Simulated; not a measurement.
# CuF2, rutile type: two electronic states of one cell

An SCF can end in more than one state. Here CuF2, rutile type, a borrowed structure type, volume estimated, is run from each state found earlier: which lies lowest, and what else changes?

Program: an electronic-structure code. Level of theory: DFT, PBEsol, with U_eff = 1.99 eV on Cu d, plane waves, PAW. These are calculated values, not measurements.

## 1. The system as given

Symmetry: P4_2/mnm, No. 136, tetragonal system. Conventional cell: a = 4.817 Å, b = 4.817 Å, c = 3.167 Å, α = 90.00°, β = 90.00°, γ = 90.00°. Cu (site symmetry mmm) has 6 F at 2.07 Å as nearest neighbours. F (site symmetry m2m) has 3 Cu at 2.07 Å as nearest neighbours.

Structure file:

```xyz
6
Lattice="4.8171 0.0000 0.0000 0.0000 4.8171 0.0000 0.0000 0.0000 3.1665" Properties=species:S:1:pos:R:3 pbc="T T T"
Cu    0.0000    0.0000    0.0000
Cu    2.4086    2.4086    1.5833
F     1.4644    1.4644    0.0000
F     3.3527    3.3527    0.0000
F     3.8730    0.9442    1.5833
F     0.9442    3.8730    1.5833
```

The states: A, Cu1 up, Cu2 down (collinear spin); B, Cu1 up, Cu2 up (collinear spin). Each run reads its own saved solution as saved_state.

## 2. State A: the run

input.yaml

```yaml
crystal:
  lattice:
    - [4.81710508, 0.0, 0.0]
    - [0.0, 4.81710508, 0.0]
    - [0.0, 0.0, 3.1665321]
  symmetry: { detect: false, time_reversal: true }
  atoms:
    - { symbol: Cu, position: [0.0, 0.0, 0.0], spin: 1.0 }
    - { symbol: Cu, position: [0.5, 0.5, 0.5], spin: -1.0 }
    - { symbol: F, position: [0.304, 0.304, 0.0] }
    - { symbol: F, position: [0.696, 0.696, 0.0] }
    - { symbol: F, position: [0.804, 0.196, 0.5] }
    - { symbol: F, position: [0.196, 0.804, 0.5] }
kpoints:
  mp_grid: { grid: [5, 5, 7], shift: [0, 0, 0] }
magnetization:
  spin_polarized: true
scf:
  occupations: { method: fermi_dirac, width: 0.0233 }
  lower_state_search: "off"
  max_iter: 200
hamiltonian:
  pseudopotentials: { kind: paw }
  xc: pbesol
  hubbard:
    projectors: all-electron-ortho-atomic
    sites: [{ species: Cu, l: d, u_eff: 1.99 }]
basis:
  ecutwfc: 420
  fft_grid_basis: typed
output:
  forces: true
  stress: true
  eigenvalues: true
  bader: true
  populations: true
  elf: true
  write_potential: true
  volumetric_format: npy
  dos:
    e_range: [-12, 8]
    de: 0.05
    projected: { site_lists: { Cu: [Cu], F: [F] } }
  write_density: true
checkpoint:
  read: saved_state
```

Command:

```console
dft run input.yaml --threads 1 --pin off --max-ram 2560MiB --backend cpu --events-out ev --progress --plain --runs-dir out
```

## 4. Run from state B

input.yaml: that of step 2 with these lines changed.

```diff
@@ -5,6 +5,5 @@
     - [0.0, 0.0, 3.1665321]
-  symmetry: { detect: false, time_reversal: true }
   atoms:
     - { symbol: Cu, position: [0.0, 0.0, 0.0], spin: 1.0 }
-    - { symbol: Cu, position: [0.5, 0.5, 0.5], spin: -1.0 }
+    - { symbol: Cu, position: [0.5, 0.5, 0.5], spin: 1.0 }
     - { symbol: F, position: [0.304, 0.304, 0.0] }
@@ -15,2 +14,16 @@
   mp_grid: { grid: [5, 5, 7], shift: [0, 0, 0] }
+  band_path:
+    path:
+      - [0.0, 0.0, 0.0]
+      - [0.0, 0.5, 0.0]
+      - [0.5, 0.5, 0.0]
+      - [0.0, 0.0, 0.0]
+      - [0.0, 0.0, 0.5]
+      - [0.0, 0.5, 0.5]
+      - [0.5, 0.5, 0.5]
+      - [0.0, 0.0, 0.5]
+      - [0.0, 0.5, 0.0]
+      - [0.0, 0.5, 0.5]
+      - [0.5, 0.5, 0.0]
+    npoints: 7
 magnetization:
```

(Steps that only read results are left out.)

What does the calculation give? Wanted: for each run, free energy; largest site moment; size of the net moment; gap; pressure; largest force.

As calculated:

| state | free energy (meV/atom) | largest site moment (μB) | size of the net moment (μB/cell) | gap (eV) | pressure (GPa) | largest force (eV/Å) | SCF cycles |
| --- | --- | --- | --- | --- | --- | --- | --- |
| A | 26.3 | 0.58 | 0.00 | metal | -8.0 | 0.83 | 47 |
| B | 0.0 | 0.71 | 2.00 | half-metal | -8.6 | 0.39 | 15 |

State B lies lowest, 26.3 meV per atom under state A. They differ in kind: A is a metal, B is a half-metal. At the same volume their pressures differ by 0.5 GPa. Every run converged, so convergence alone does not show that a state is the lowest.

Run times: of two timed runs behind this (inputs of 6 atoms), the shorter needed 58 s of wall time and the longer 5.6 min, on one thread of Intel Xeon Platinum 8488C (Sapphire Rapids). The hosts were shared, so the times are rough. The program was a development build.
